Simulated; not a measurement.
# LaP: a trial structure relaxed, part 2 of 2

The task: take a trial cell of LaP to zero force and stress.

DFT PBE, scalar-relativistic, plane waves, PAW.

## 4. Full relaxation

The end of the coarse run is made exact in the group found at a tolerance of 0.06 Å and reduced to its primitive cell.

The input, input.yaml:

```yaml
crystal:
  lattice:
    - [3.4795024787, 0.0, 0.0]
    - [-1.7397512393, 3.0133375391, 0.0]
    - [0.0, 0.0, 5.7665104662]
  atoms:
    - { symbol: La, position: [0.0, 0.0, 0.0] }
    - { symbol: P, position: [0.0, 0.0, 0.5] }
basis:
  ecutwfc: 420
kpoints:
  mp_grid: { grid: [18, 18, 10] }
hamiltonian:
  xc: pbe
scf:
  occupations: { method: gaussian, width: 0.1 }
output:
  forces: true
  stress: true
  eigenvalues: true
  write_density: true
  write_potential: true
  elf: true
  volumetric_format: npy
relax:
  adjacent_minimum: "off"
  f_tol: 0.01
  max_steps: 80
  cell: { stress_tol: 0.05 }
```

The run is started by

```bash
$ dft run input.yaml --threads 1 --pin off --max-ram 2048MiB --backend cpu --events-out ev --progress --plain --runs-dir out
```

Output (excerpt; [...] marks lines left out):

```text
Warning: RAYON_NUM_THREADS=1 ignored (pool sized by the plan → 1); use --threads N
[...]
Pseudopotentials: kind: paw
Pseudopotential: La, paw, valence charge 11, recommended cutoff 420 eV (normal), La.paw
Pseudopotential: P, paw, valence charge 5, recommended cutoff 420 eV (normal), P.paw
Functional definition: PBE
[...]
Crystal: 2 atoms, lattice volume = 60.461 Å³
Basis set: ecut = 420 eV, 1153 PW (Γ), exchange–correlation on 48×48×80 points (8 copies of the dense FFT grid, shifted against one another)
Bands: 12, of which v1, the nominal top of the filled ones, is band 8 counted from 1 (7 counted from 0)
Symmetry: 24 space group operations
Space group: P6/mmm (ITA 191), of the structure as read, at distance tolerance 3.9e-5 Å
k-points: 222 of 3240
[...]
SCF iter   1: F=—  HF=-7004.962586 eV  |F-HF|=—  |Δ(HF+E_count)|=         —  Δρ=5.65e-3  dr2=5.45e-2  ethr=1.77e-3  ⟨swp⟩=4.8  Hψ=14210  notcnv=0
[...]
--- Stress (GPa, compression-positive) ---
       -0.001204       0.000000       0.000000
        0.000000      -0.001204       0.000000
        0.000000       0.000000      -0.041893
  P = ⅓ Tr σ = -0.0148 GPa (-0.148 kbar)
--- Band table (eV; the first three rows and the last of 222) ---
  k-point 0: bands = ["-24.0868", "-7.8986", "-6.7352", "-6.7352", "-1.8263", "7.0126", "7.1471", "9.9883", "10.3931", "10.3931", "10.4539", "10.6136"]
[...]
--- Relaxed structure (3 steps of the walk, 3 accepted, 1 SCFs on fresh bases) ---
  F+E_penalty+E_count = -7004.95666033 eV   max|allowed force component| = 4.622e-33 eV/Å   (the final SCF, on the basis selected at the relaxed cell)
  cell:  # Å, volume = 59.4518 Å³
    - [3.4426894510004518, -2.8562011077102252e-11, -3.279813928488094e-30]
    - [-1.7213447254754903, 2.981456521921375, 3.4218640117634743e-19]
    - [-2.8296164048987023e-33, 6.548292178245257e-19, 5.792130903633357]
  atoms:
    - { symbol: La, position: [3.328828913701257e-37, 6.657657827498182e-37, 9.055679078826712e-72] }
    - { symbol: P, position: [1.2037062152420224e-35, 0.0, 0.5] }
```

Run time: 42 s. Hardware: 1 thread of AMD EPYC 7R43 (Zen 3), shared host; peak memory 0.53 GiB.

Relaxation path:

| step | energy from step 1 (eV/cell) | largest force component (eV/Å) | pressure (GPa) | volume (Å³) |
| --- | --- | --- | --- | --- |
| 1 | 0.0000 | 0.0000 | -0.04 | 60.46 |
| 2 | -0.0020 | 0.0000 | -0.32 | 60.15 |
| 3 | -0.0027 | 0.0000 | -0.01 | 59.45 |
| 4 | -0.0027 | 0.0000 | -0.01 | 59.45 |

Step 1 is the start. Step 4 repeats the geometry before it on a plane-wave basis chosen anew for that cell, so its energy need not be comparable with the rows above.

|  | before | after | change |
| --- | --- | --- | --- |
| a (Å) | 3.480 | 3.443 | -1.1 % |
| b (Å) | 3.480 | 3.443 | -1.1 % |
| c (Å) | 5.767 | 5.792 | +0.4 % |
| volume (Å³/atom) | 30.23 | 29.73 | -1.7 % |
| shortest distance (Å) | 2.883 | 2.896 | +0.4 % |
| space group (0.01 Å) | P6/mmm | P6/mmm | same |

The run keeps the 24 symmetry operations of the start, so it could not have lowered the symmetry.

Density in a lattice plane of the grid's cell (edges 3.44 and 5.79 Å, at 0.000 of the third edge), which holds La and P.

Values in e/Å³, 12 rows by 8 columns:
```
1.60 1.58 0.83 0.22 0.12 0.22 0.83 1.58
0.93 0.66 0.26 0.09 0.07 0.09 0.26 0.66
0.32 0.25 0.13 0.07 0.05 0.07 0.13 0.25
0.60 0.46 0.22 0.10 0.06 0.10 0.22 0.46
0.66 0.71 0.41 0.14 0.08 0.14 0.41 0.71
0.05 0.41 0.47 0.17 0.09 0.17 0.47 0.41
0.66 0.71 0.41 0.14 0.08 0.14 0.41 0.71
0.60 0.46 0.22 0.10 0.06 0.10 0.22 0.46
0.32 0.25 0.13 0.07 0.05 0.07 0.13 0.25
0.93 0.66 0.26 0.09 0.07 0.09 0.26 0.66
1.60 1.58 0.83 0.22 0.12 0.22 0.83 1.58
1.35 1.56 1.20 0.33 0.15 0.33 1.20 1.56
```
Columns run along the first of these edges and rows up along the second, over one cell in 8 and 12 even steps from the bottom left corner. Atoms in the plane (fractional): La at (0.00, 0.00), P at (0.00, 0.50).

ELF in the same plane.

Values, 12 rows by 8 columns:
```
0.55 0.76 0.73 0.27 0.15 0.27 0.73 0.76
0.79 0.65 0.27 0.09 0.10 0.09 0.27 0.65
0.36 0.30 0.19 0.12 0.12 0.12 0.19 0.30
0.90 0.87 0.72 0.35 0.17 0.35 0.72 0.87
0.59 0.80 0.81 0.47 0.17 0.47 0.81 0.80
0.00 0.18 0.75 0.48 0.17 0.48 0.75 0.18
0.59 0.80 0.81 0.47 0.17 0.47 0.81 0.80
0.90 0.87 0.72 0.35 0.17 0.35 0.72 0.87
0.36 0.30 0.19 0.12 0.12 0.12 0.19 0.30
0.79 0.65 0.27 0.09 0.10 0.09 0.27 0.65
0.55 0.76 0.73 0.27 0.15 0.27 0.73 0.76
0.03 0.39 0.80 0.40 0.19 0.40 0.80 0.39
```
Columns run along the first of these edges and rows up along the second, over one cell in 8 and 12 even steps from the bottom left corner. Atoms in the plane (fractional): La at (0.00, 0.00), P at (0.00, 0.50).

Both are smooth fields of the valence electrons: close to the nuclei they are not physical.

Maxima of ELF outside the ion cores: 0.94 in the shell around P, 0.7 Å from P.

## 5. Summary of results

This closing draws on all 2 parts. Changes of volume or cell count from the first structure of part 1.

| quantity | value |
| --- | --- |
| symmetry at the end (tolerance 0.05 Å) | space group P6/mmm (No. 191) |
| conventional cell | a = 3.443 Å, b = 3.443 Å, c = 5.792 Å, α = 90.00°, β = 90.00°, γ = 120.00° |
| volume | 29.73 Å³/atom |
| energy over the elements, black P | +0.41 eV/atom |
| gap on the mesh | none (metal) |

What this shows: The space group P6/mmm (No. 191) is kept, and the volume per atom grows by 66.2 % from the first guess. The formation energy is positive, so the separate elements lie lower. No finished test with a distortion of lower symmetry is shown, so the end may be a saddle point. Spin-orbit coupling is left out for La.
